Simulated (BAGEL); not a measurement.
# C2H2F2Si (SMILES C#C[SiH](F)F) at 5 levels

We compute a comparison of 5 runs (HF/3-21G, HF/6-31G*, B3LYP/6-31G*, PBE0/6-31G*, RI-MP2/6-31G*) of C2H2F2Si. 

The calculation is run with BAGEL 1.2.2.

20 further runs of the same task are left out: 20 set aside as unsound or not needed.

## Step 1: The molecule

C2H2F2Si has 7 atoms, charge 0, and is taken as a singlet. SMILES: `C#C[SiH](F)F`. The C2–Si3 distance was set to 2.350 Å, away from the relaxed value.

Bond lengths: C1–C2 1.205 Å, Si3–F4 1.582 Å, Si3–F5 1.582 Å, C1–H6 1.067 Å, Si3–H7 1.469 Å. Angles: F4–Si3–F5 107.6°, C2–C1–H6 179.6°, F4–Si3–H7 109.0°, F5–Si3–H7 109.0°. A long bond or contact: C2–Si3 2.350 Å.

## Step 2: A single-point energy at HF/3-21G (density fitting with qzvpp-jkfit) (run 1)

Contents of calc.json:

```json
{ "bagel" : [

{
  "title" : "molecule",
  "basis" : "3-21g",
  "df_basis" : "qzvpp-jkfit",
  "angstrom" : "true",
  "geometry" : [
    { "atom" : "C", "xyz" : [       0.005000,       1.174991,       2.210024 ] },
    { "atom" : "C", "xyz" : [      -0.016000,       0.608791,       1.146524 ] },
    { "atom" : "Si", "xyz" : [       0.043800,      -0.502700,      -0.922800 ] },
    { "atom" : "F", "xyz" : [      -0.825500,      -1.820800,      -0.828400 ] },
    { "atom" : "F", "xyz" : [      -0.609800,       0.422400,      -2.027000 ] },
    { "atom" : "H", "xyz" : [       0.016400,       1.676791,       3.151224 ] },
    { "atom" : "H", "xyz" : [       1.406000,      -0.858000,      -1.342700 ] }
  ]
},

{ "title" : "hf" },

{ "title" : "print", "file" : "orbitals.molden", "orbitals" : "true" }

]}
```

Launch:

```bash
$ BAGEL_NUM_THREADS=1 BAGEL calc.json > calc.out
```

What it wrote:

```text
* using 1 threads per process

  ===============================================================
  ===============================================================

  *** Geometry ***

  { "atom" : "C", "xyz" : [      0.009449,      2.220411,      4.176340 ] },
  { "atom" : "C", "xyz" : [     -0.030236,      1.150448,      2.166616 ] },
  { "atom" : "Si", "xyz" : [      0.082770,     -0.949965,     -1.743839 ] },
  { "atom" : "F", "xyz" : [     -1.559969,     -3.440813,     -1.565449 ] },
  { "atom" : "F", "xyz" : [     -1.152355,      0.798220,     -3.830475 ] },
  { "atom" : "H", "xyz" : [      0.030992,      3.168676,      5.954950 ] },
  { "atom" : "H", "xyz" : [      2.656955,     -1.621385,     -2.537335 ] },

  Number of auxiliary basis functions:      468

  Since a DF basis is specified, we compute 2- and 3-index integrals:
    o Being stored without compression. Storage requirement is 0.011 GB

  Number of basis functions:       53
  Number of electrons      :       46

    * METHOD: MOLECULE                             0.16

  *** RHF ***

  === Nuclear Repulsion ===
   197.5998813238

      * DIIS with orbital gradients will be used.

  === RHF iteration (3-21g) ===
      0       -561.49544862          0.02740539           0.04
      1       -561.64722275          0.01495096           0.04
      2       -561.69131161          0.00186302           0.04
      3       -561.69245715          0.00093700           0.04
      4       -561.69266759          0.00021305           0.04
      5       -561.69268092          0.00005115           0.04
      6       -561.69268204          0.00001417           0.04
      7       -561.69268219          0.00000247           0.04
      8       -561.69268219          0.00000110           0.04
      9       -561.69268219          0.00000031           0.04
     10       -561.69268219          0.00000014           0.04
     11       -561.69268219          0.00000005           0.04
     12       -561.69268219          0.00000002           0.04
     13       -561.69268219          0.00000001           0.04
     14       -561.69268219          0.00000001           0.04
    * SCF iteration converged.

    * Permanent dipole moment:
           (   -0.751357,     0.054884,    -0.032902) a.u.

    * METHOD: HF                                   0.67

    * METHOD: PRINT                                0.01

  ===============================================================
```

It took 0.97 s on 1 thread of Arm Neoverse V1, shared host.

## Step 3: A single-point energy at HF/6-31G(d) (density fitting with qzvpp-jkfit, spherical functions) (run 2)

Contents of hf.json:

```json
{ "bagel" : [

{
  "title" : "molecule",
  "basis" : "6-31gs.json",
  "df_basis" : "qzvpp-jkfit",
  "angstrom" : "true",
  "geometry" : [
    { "atom" : "C", "xyz" : [    0.005000,    1.174991,    2.210024 ] },
    { "atom" : "C", "xyz" : [   -0.016000,    0.608791,    1.146524 ] },
    { "atom" : "Si", "xyz" : [    0.043800,   -0.502700,   -0.922800 ] },
    { "atom" : "F", "xyz" : [   -0.825500,   -1.820800,   -0.828400 ] },
    { "atom" : "F", "xyz" : [   -0.609800,    0.422400,   -2.027000 ] },
    { "atom" : "H", "xyz" : [    0.016400,    1.676791,    3.151224 ] },
    { "atom" : "H", "xyz" : [    1.406000,   -0.858000,   -1.342700 ] }
  ]
},
{
  "title" : "hf"
},
{
  "title" : "print",
  "file" : "orbitals.molden",
  "orbitals" : "true"
}

]}
```

The basis set 6-31G* is read from a file made from the Basis Set Exchange's data (not shown).

Launch:

```bash
$ BAGEL_NUM_THREADS=1 BAGEL hf.json > hf.out
```

What it wrote:

```text
* using 1 threads per process

  ===============================================================
  ===============================================================

  *** Geometry ***

  { "atom" : "C", "xyz" : [      0.009449,      2.220411,      4.176340 ] },
  { "atom" : "C", "xyz" : [     -0.030236,      1.150448,      2.166616 ] },
  { "atom" : "Si", "xyz" : [      0.082770,     -0.949965,     -1.743839 ] },
  { "atom" : "F", "xyz" : [     -1.559969,     -3.440813,     -1.565449 ] },
  { "atom" : "F", "xyz" : [     -1.152355,      0.798220,     -3.830475 ] },
  { "atom" : "H", "xyz" : [      0.030992,      3.168676,      5.954950 ] },
  { "atom" : "H", "xyz" : [      2.656955,     -1.621385,     -2.537335 ] },

  Number of auxiliary basis functions:      468

  Since a DF basis is specified, we compute 2- and 3-index integrals:
    o Being stored without compression. Storage requirement is 0.023 GB

  Number of basis functions:       78
  Number of electrons      :       46

    * METHOD: MOLECULE                             0.21

  *** RHF ***

  === Nuclear Repulsion ===
   197.5998813238

      * DIIS with orbital gradients will be used.

  === RHF iteration (6-31gs.json) ===
      0       -564.42578855          0.02424991           0.06
      1       -564.61594148          0.01433103           0.05
      2       -564.70090304          0.00177547           0.05
      3       -564.70265569          0.00071291           0.05
      4       -564.70289580          0.00016396           0.05
      5       -564.70290960          0.00004602           0.05
      6       -564.70291139          0.00001341           0.05
      7       -564.70291164          0.00000267           0.05
      8       -564.70291165          0.00000111           0.05
      9       -564.70291165          0.00000044           0.05
     10       -564.70291165          0.00000018           0.05
     11       -564.70291165          0.00000009           0.05
     12       -564.70291165          0.00000005           0.05
     13       -564.70291165          0.00000003           0.05
     14       -564.70291165          0.00000001           0.05
    * SCF iteration converged.

    * Permanent dipole moment:
           (   -0.603673,     0.112884,     0.102162) a.u.

    * METHOD: HF                                   0.92

    * METHOD: PRINT                                0.02

  ===============================================================
```

It took 1.3 s on 1 thread of Arm Neoverse V1, shared host; peak memory 0.11 GiB.

Run 3 isn't shown in full; the table further down has it.

## Step 4: The energy at PBE0/6-31G(d) (density fitting with qzvpp-jkfit, spherical functions) (run 4)

Contents of input.json:

```json
{ "bagel" : [

{
  "title" : "molecule",
  "basis" : "6-31gs.json",
  "df_basis" : "qzvpp-jkfit",
  "angstrom" : "true",
  "geometry" : [
    { "atom" : "C", "xyz" : [       0.005000,       1.174991,       2.210024 ] },
    { "atom" : "C", "xyz" : [      -0.016000,       0.608791,       1.146524 ] },
    { "atom" : "Si", "xyz" : [       0.043800,      -0.502700,      -0.922800 ] },
    { "atom" : "F", "xyz" : [      -0.825500,      -1.820800,      -0.828400 ] },
    { "atom" : "F", "xyz" : [      -0.609800,       0.422400,      -2.027000 ] },
    { "atom" : "H", "xyz" : [       0.016400,       1.676791,       3.151224 ] },
    { "atom" : "H", "xyz" : [       1.406000,      -0.858000,      -1.342700 ] }
  ]
},

{
  "title" : "ks",
  "xc_func" : "pbe0"
},

{
  "title" : "print",
  "file" : "orbitals.molden",
  "orbitals" : "true"
}

]}
```

The basis set 6-31G* is read from a file made from the Basis Set Exchange's data (not shown).

Launch:

```bash
$ BAGEL_NUM_THREADS=1 BAGEL input.json > input.out
```

What it wrote:

```text
* using 1 threads per process

  ===============================================================
  ===============================================================

  *** Geometry ***

  { "atom" : "C", "xyz" : [      0.009449,      2.220411,      4.176340 ] },
  { "atom" : "C", "xyz" : [     -0.030236,      1.150448,      2.166616 ] },
  { "atom" : "Si", "xyz" : [      0.082770,     -0.949965,     -1.743839 ] },
  { "atom" : "F", "xyz" : [     -1.559969,     -3.440813,     -1.565449 ] },
  { "atom" : "F", "xyz" : [     -1.152355,      0.798220,     -3.830475 ] },
  { "atom" : "H", "xyz" : [      0.030992,      3.168676,      5.954950 ] },
  { "atom" : "H", "xyz" : [      2.656955,     -1.621385,     -2.537335 ] },

  Number of auxiliary basis functions:      468

  Since a DF basis is specified, we compute 2- and 3-index integrals:
    o Being stored without compression. Storage requirement is 0.023 GB

  Number of basis functions:       78
  Number of electrons      :       46

    * METHOD: MOLECULE                             0.22

  *** Kohn-Sham DFT ***

    * Removing 11048 points whose weight is below 1.00e-10
    * Grid points: 93294

  === Nuclear Repulsion ===
   197.5998813238

       - DIIS with orbital gradients will be used.

  === KS iteration (pbe0 / 6-31gs.json) ===
      0       -516.38028655          0.11542538           0.32
      1       -302.42440934          0.18156968           0.29
      2       -429.22119942          0.14750325           0.29
      3       -556.16051353          0.10284204           0.29
      4       -564.64435569          0.05385852           0.28
      5       -565.53506838          0.03620417           0.28
      6       -565.62577807          0.03023200           0.29
      7       -565.83426403          0.02273966           0.29
      8       -566.00243594          0.01841267           0.28
      9       -566.15327542          0.00080820           0.28
     10       -566.15367006          0.00025129           0.28
     11       -566.15370380          0.00003831           0.29
     12       -566.15370449          0.00000869           0.29
     13       -566.15370449          0.00000969           0.29
     14       -566.15370453          0.00000149           0.29
     15       -566.15370453          0.00000071           0.29
     16       -566.15370453          0.00000021           0.29
     17       -566.15370453          0.00000008           0.29
     18       -566.15370453          0.00000002           0.29
     19       -566.15370453          0.00000001           0.29
    * SCF iteration converged.

    * Permanent dipole moment:
           (   -0.508786,     0.119296,     0.131292) a.u.

    * METHOD: KS                                   6.24

    * METHOD: PRINT                                0.02

  ===============================================================
```

Wall time 6.6 s (1 thread of Arm Neoverse V1, shared host); peak memory 0.37 GiB.

## Step 5: The energy at RI-MP2/6-31G(d) (density fitting with qzvpp-jkfit, spherical functions) (run 5)

Contents of mp2.json:

```json
{ "bagel": [

{
  "title": "molecule",
  "basis": "6-31gs.json",
  "df_basis": "qzvpp-jkfit",
  "angstrom": "true",
  "geometry": [
    { "atom": "C", "xyz": [    0.005000,    1.174991,    2.210024 ] },
    { "atom": "C", "xyz": [   -0.016000,    0.608791,    1.146524 ] },
    { "atom": "Si", "xyz": [    0.043800,   -0.502700,   -0.922800 ] },
    { "atom": "F", "xyz": [   -0.825500,   -1.820800,   -0.828400 ] },
    { "atom": "F", "xyz": [   -0.609800,    0.422400,   -2.027000 ] },
    { "atom": "H", "xyz": [    0.016400,    1.676791,    3.151224 ] },
    { "atom": "H", "xyz": [    1.406000,   -0.858000,   -1.342700 ] }
  ]
},
{
  "title": "hf"
},
{
  "title": "mp2",
  "ncore": 9
}

]}
```

The basis set 6-31G* is read from a file made from the Basis Set Exchange's data (not shown).

Launch:

```bash
$ BAGEL_NUM_THREADS=1 BAGEL mp2.json > mp2.out
```

What it wrote:

```text
* using 1 threads per process

  ===============================================================
  ===============================================================

  *** Geometry ***

  { "atom" : "C", "xyz" : [      0.009449,      2.220411,      4.176340 ] },
  { "atom" : "C", "xyz" : [     -0.030236,      1.150448,      2.166616 ] },
  { "atom" : "Si", "xyz" : [      0.082770,     -0.949965,     -1.743839 ] },
  { "atom" : "F", "xyz" : [     -1.559969,     -3.440813,     -1.565449 ] },
  { "atom" : "F", "xyz" : [     -1.152355,      0.798220,     -3.830475 ] },
  { "atom" : "H", "xyz" : [      0.030992,      3.168676,      5.954950 ] },
  { "atom" : "H", "xyz" : [      2.656955,     -1.621385,     -2.537335 ] },

  Number of auxiliary basis functions:      468

  Since a DF basis is specified, we compute 2- and 3-index integrals:
    o Being stored without compression. Storage requirement is 0.023 GB

  Number of basis functions:       78
  Number of electrons      :       46

    * METHOD: MOLECULE                             0.22

  *** RHF ***

  === Nuclear Repulsion ===
   197.5998813238

      * DIIS with orbital gradients will be used.

  === RHF iteration (6-31gs.json) ===
      0       -564.42578855          0.02424991           0.06
      1       -564.61594148          0.01433103           0.06
      2       -564.70090304          0.00177547           0.06
      3       -564.70265569          0.00071291           0.06
      4       -564.70289580          0.00016396           0.06
      5       -564.70290960          0.00004602           0.05
      6       -564.70291139          0.00001341           0.06
      7       -564.70291164          0.00000267           0.06
      8       -564.70291165          0.00000111           0.05
      9       -564.70291165          0.00000044           0.05
     10       -564.70291165          0.00000018           0.05
     11       -564.70291165          0.00000009           0.05
     12       -564.70291165          0.00000005           0.05
     13       -564.70291165          0.00000003           0.05
     14       -564.70291165          0.00000001           0.05
    * SCF iteration converged.

    * Permanent dipole moment:
           (   -0.603673,     0.112884,     0.102162) a.u.

    * METHOD: HF                                   0.98

  *** RHF ***

  === Nuclear Repulsion ===
   197.5998813238

      * DIIS with orbital gradients will be used.

  === RHF iteration (6-31gs.json) ===
      0       -564.70291165          0.00000000           0.05
    * SCF iteration converged.

    * Permanent dipole moment:
           (   -0.603673,     0.112884,     0.102162) a.u.

  === DF-MP2 calculation ===

    * freezing 9 orbitals
    * 3-index integral transformation done
    * assembly done

      MP2 correlation energy:   -0.6659014879      0.04

      MP2 total energy:       -565.3688131394

    * METHOD: MP2                                  0.16

  ===============================================================
```

Wall time 1.5 s (1 thread of Arm Neoverse V1, shared host); peak memory 0.11 GiB.

## Step 6: All runs side by side

| run | level | frozen core orbitals | energy (Eh) | dipole moment (D) | HOMO energy (eV) | LUMO energy (eV) | wall time |
| --- | --- | --- | --- | --- | --- | --- | --- |
| 1 | HF/3-21G (density fitting with qzvpp-jkfit) | – | -561.692682 | 1.92 | -10.96 | 3.24 | 0.97 s |
| 2 | HF/6-31G* (density fitting with qzvpp-jkfit, spherical functions) | – | -564.702912 | 1.58 | -10.63 | 3.49 | 1.3 s |
| 3 | B3LYP/6-31G* (density fitting with qzvpp-jkfit, spherical functions) | – | -566.583047 | 1.35 | -7.46 | -0.74 | 7.5 s |
| 4 | PBE0/6-31G* (density fitting with qzvpp-jkfit, spherical functions) | – | -566.153705 | 1.37 | -7.81 | -0.49 | 6.6 s |
| 5 | RI-MP2/6-31G* (density fitting with qzvpp-jkfit, spherical functions) | 9 | -565.368813 | – | – | – | 1.5 s |

## Step 7: What came out

| quantity | value |
| --- | --- |
| run 5: total energy | -565.36881 Eh |
| run 5: correlation energy (9 core orbitals frozen) | -665.9 mEh |

What this shows: Over runs 1, 2, 3, 4 the dipole moment (its size) runs from 1.35 D (B3LYP/6-31G*) to 1.92 D (HF/3-21G). The two ends differ in method and basis. Over runs 1, 2, 3, 4 the HOMO–LUMO gap runs from 6.72 eV (B3LYP/6-31G*) to 14.20 eV (HF/3-21G). Totals of different functionals can't be ranked against each other. All runs together took 18 s, the longest 7.5 s.
